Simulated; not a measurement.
# Ta2AlN3: one candidate of a structure search, part 4 of 4

The task: take a trial cell of Ta2AlN3 to zero force and stress.

DFT PBE, scalar-relativistic, plane waves, PAW.

## (8) Variant: ecutrho_ratio 9, xc r2scan, n_extra_bands 16, ecutwfc left out

input.yaml

```yaml
crystal:
  lattice:
    - [2.9409786356, 0.0, 0.0]
    - [-1.4704893178, 2.5469622105, 0.0]
    - [0.0, 0.0, 8.051704569]
  atoms:
    - { symbol: Ta, position: [0.3333333333, 0.6666666667, 0.1737597404] }
    - { symbol: Ta, position: [0.6666666667, 0.3333333333, 0.8262402596] }
    - { symbol: Al, position: [0.0, 0.0, 0.5] }
    - { symbol: "N", position: [0.0, 0.0, 0.0] }
    - { symbol: "N", position: [0.6666666667, 0.3333333333, 0.3590103498] }
    - { symbol: "N", position: [0.3333333333, 0.6666666667, 0.6409896502] }
basis:
  ecutrho_ratio: 9
kpoints:
  mp_grid: { grid: [12, 12, 6] }
hamiltonian:
  xc: r2scan
scf:
  occupations: { method: gaussian, width: 0.1 }
  n_extra_bands: 16
output:
  forces: true
  eigenvalues: true
  stress: true
```

The run is started by

```console
dft run input.yaml --threads 1 --pin off --max-ram 2560MiB --backend cpu --events-out ev --progress --plain --runs-dir out
```

The program printed (excerpt; [...] marks lines left out):

```text
Warning: RAYON_NUM_THREADS=1 ignored (pool sized by the plan → 1); use --threads N
scf.n_extra_bands = 16 over 22 filled bands (N_el = 44.0): the run solves 38 bands
[...]
Pseudopotentials: kind: paw
Pseudopotential: Ta, paw, valence charge 13, recommended cutoff 500 eV (meta_gga), Ta.paw
Pseudopotential: Al, paw, valence charge 3, recommended cutoff 500 eV (meta_gga), Al.paw
Pseudopotential: N, paw, valence charge 5, recommended cutoff 500 eV (meta_gga), N.paw
[...]
  atom   3  Al     0.00000000     0.00000000     0.00000000
  atom   4  N      0.00000000     0.00000000     0.00000000
  atom   5  N      0.00000000    -0.00000000     0.10126695
  atom   6  N     -0.00000000     0.00000000    -0.10126695
[...]
--- Stress (GPa, compression-positive) ---
       -5.766963      -0.000000      -0.000000
        0.000000      -5.766963      -0.000000
       -0.000000       0.000000      -4.025372
  P = ⅓ Tr σ = -5.1864 GPa (-51.864 kbar)
--- Band table (eV; the first three rows and the last of 100) ---
[...]
```

Run time: 12 s. Hardware: 1 thread of Intel Xeon 6975P-C (Granite Rapids), shared host; peak memory 1.1 GiB.

| run | ending | energy change | pressure (GPa) | gap (eV) | force (eV/Å) | cycles | time |
| --- | --- | --- | --- | --- | --- | --- | --- |
| step 7 | converged | - | 0.0 | 0.00 | 0.00 | - | 60 s |
| variant | converged | not comparable | -5.2 | 0.00 | 0.10 | 9 | 12 s |

Total energies don't compare across a change of functional; the pressure goes from 0.0 to -5.2 GPa and the largest force goes from 0.00 to 0.10 eV/Å. The numerical grids and cutoff changed too.

## (9) Summary of results

The summary covers parts 1 to 4. Changes of volume or cell count from the first structure of part 1.

| quantity | value |
| --- | --- |
| symmetry at the end (tolerance 0.05 Å) | space group P-3m1 (No. 164) |
| conventional cell | a = 2.941 Å, b = 2.941 Å, c = 8.052 Å, α = 90.00°, β = 90.00°, γ = 120.00° |
| volume | 10.05 Å³/atom |
| energy over the elements (uncorrected; H, N, O, F and Cl as molecules) | -0.90 eV/atom |
| gap on the mesh | none (metal) |

In words: The space group P-3m1 (No. 164) is kept, and the volume per atom shrinks by 24.6 % from the first guess. A negative formation energy is needed for stability but isn't enough; other structures and compounds were not set against it here. No finished test with a distortion of lower symmetry is shown, so the end may be a saddle point. The runs treat Ta without spin-orbit coupling. Other magnetic orders were not searched.
